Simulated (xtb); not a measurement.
# CH3ClOZn (SMILES C[O][Zn][Cl]) at GFN-FF

Aim: the energy change on altering one bond length of CH3ClOZn at GFN-FF, from 2 runs. 

The calculation is run with xtb 6.7.1.

17 further runs of the same task are left out: 17 set aside as unsound or not needed.

## 1. The system as given

The species is CH3ClOZn (7 atoms), meant as a singlet with charge 0. As SMILES, `C[O][Zn][Cl]`. The shape comes from GFN2-xTB, which is rough for such elements, and wasn't checked as a minimum.

Bond lengths: C1–O2 1.397 Å, O2–Zn3 1.755 Å, Zn3–Cl4 2.083 Å, C1–H5 1.096 Å, C1–H6 1.094 Å, C1–H7 1.094 Å. Angles: C1–O2–Zn3 137.6°, O2–Zn3–Cl4 123.5°, O2–C1–H5 105.9°, O2–C1–H6 112.1°, O2–C1–H7 112.3°, H5–C1–H6 108.6°, H5–C1–H7 108.5°, H6–C1–H7 109.2°.

## 2. Energy and gradient at GFN-FF

.CHRG

```
0
```

.UHF

```
0
```

geom.xyz

```xyz
7

C      0.14046     1.10256     0.17482
O     -0.24045    -0.16883    -0.26123
Zn     0.17973    -1.83714     0.08607
Cl    -0.74746    -3.46954    -0.81671
H     -0.45057     1.81202    -0.41474
H     -0.08331     1.25896     1.23455
H      1.20160     1.30196    -0.00275
```

Launch:

```sh
$ xtb geom.xyz --gff --grad > run.log
```

Log:

```text
* xtb version 6.7.1
[...]
         ::                     SUMMARY                     ::
         :::::::::::::::::::::::::::::::::::::::::::::::::::::
         :: total energy              -0.752391385295 Eh    ::
         :: gradient norm              0.033691591825 Eh/a0 ::
         ::.................................................::
         :: bond energy               -0.732972189209 Eh    ::
         :: angle energy               0.001700763941 Eh    ::
         :: torsion energy             0.000001508924 Eh    ::
         :: repulsion energy           0.029679996721 Eh    ::
         :: electrostat energy        -0.048763682765 Eh    ::
         :: dispersion energy         -0.002428522800 Eh    ::
         :: HB energy                  0.000000000000 Eh    ::
         :: XB energy                  0.000000000000 Eh    ::
         :: bonded atm energy          0.000390739894 Eh    ::
         :: external energy            0.000000000000 Eh    ::
         :: add. restraining           0.000000000000 Eh    ::
         :: total charge              -0.000000000000 e     ::
[...]
molecular dipole:
                 x           y           z       tot (Debye)
 q only:        0.455       0.760       0.470       2.549
           -------------------------------------------------
          | TOTAL ENERGY               -0.752391385295 Eh   |
          | GRADIENT NORM               0.033691591825 Eh/α |
           -------------------------------------------------
########################################################################
[WARNING] Runtime exception occurred
-1- gfnff_setup: Could not read topology file.
########################################################################
[...]
```

Standard error:

```text
normal termination of xtb
```

It took 0.022 s on 1 thread of Intel Xeon Platinum 8488C (Sapphire Rapids), shared host.

## 3. The distorted shape at the same level

.CHRG is that of step 2.

.UHF is that of step 2.

in.coord

```
$coord angs
     0.2795400     1.3474220     0.3102380  C
    -0.1013700     0.0760320    -0.1258120  O
     0.3188100    -1.5922780     0.2214880  Zn
    -0.7474600    -3.4695400    -0.8167100  Cl
    -0.3114900     2.0568820    -0.2793220  H
     0.0557700     1.5038220     1.3699680  H
     1.3406800     1.5468220     0.1326680  H
$end
```

Launch:

```sh
$ xtb in.coord --grad --gff --parallel 1 > out.txt
```

Log:

```text
* xtb version 6.7.1
[...]
         ::                     SUMMARY                     ::
         :::::::::::::::::::::::::::::::::::::::::::::::::::::
         :: total energy              -0.749492266276 Eh    ::
         :: gradient norm              0.045560240654 Eh/a0 ::
         ::.................................................::
         :: bond energy               -0.726722425539 Eh    ::
         :: angle energy               0.001696825774 Eh    ::
         :: torsion energy             0.000001499730 Eh    ::
         :: repulsion energy           0.026247266419 Eh    ::
         :: electrostat energy        -0.048618182978 Eh    ::
         :: dispersion energy         -0.002358172078 Eh    ::
         :: HB energy                  0.000000000000 Eh    ::
         :: XB energy                  0.000000000000 Eh    ::
         :: bonded atm energy          0.000260922397 Eh    ::
         :: external energy            0.000000000000 Eh    ::
         :: add. restraining           0.000000000000 Eh    ::
         :: total charge              -0.000000000000 e     ::
[...]
molecular dipole:
                 x           y           z       tot (Debye)
 q only:        0.464       0.761       0.478       2.571
           -------------------------------------------------
          | TOTAL ENERGY               -0.749492266276 Eh   |
          | GRADIENT NORM               0.045560240654 Eh/α |
           -------------------------------------------------
########################################################################
[WARNING] Runtime exception occurred
-1- gfnff_setup: Could not read topology file.
########################################################################
[...]
```

Standard error:

```text
normal termination of xtb
```

Run time: 0.018 s. Hardware: 1 thread of Intel Xeon Platinum 8488C (Sapphire Rapids), shared host.

## 4. Summary of results

At GFN-FF:

| quantity | value |
| --- | --- |
| first shape: steric energy (arbitrary zero) | -0.75239 Eh |
| first shape: dipole moment (from atomic charges) | 2.55 D |
| first shape: dispersion energy | -6.38 kJ/mol |
| first shape: largest force on an atom | 1.076 eV/Å |
| distorted shape: steric energy (arbitrary zero) | -0.74949 Eh |
| distorted shape: dipole moment (from atomic charges) | 2.57 D |
| distorted shape: dispersion energy | -6.19 kJ/mol |
| distorted shape: largest force on an atom | 1.676 eV/Å |
| energy change with the Zn3–Cl4 bond stretched from 2.083 to 2.396 Å | 0.079 eV |

What this shows: With the Zn3–Cl4 bond stretched from 2.083 to 2.396 Å the energy rises by 0.08 eV (7.6 kJ/mol). The first shape isn't relaxed at this level, so the change isn't measured from a minimum. The largest force (first shape) is 1.08 eV/Å: the shape isn't a stationary point for this species at this level.
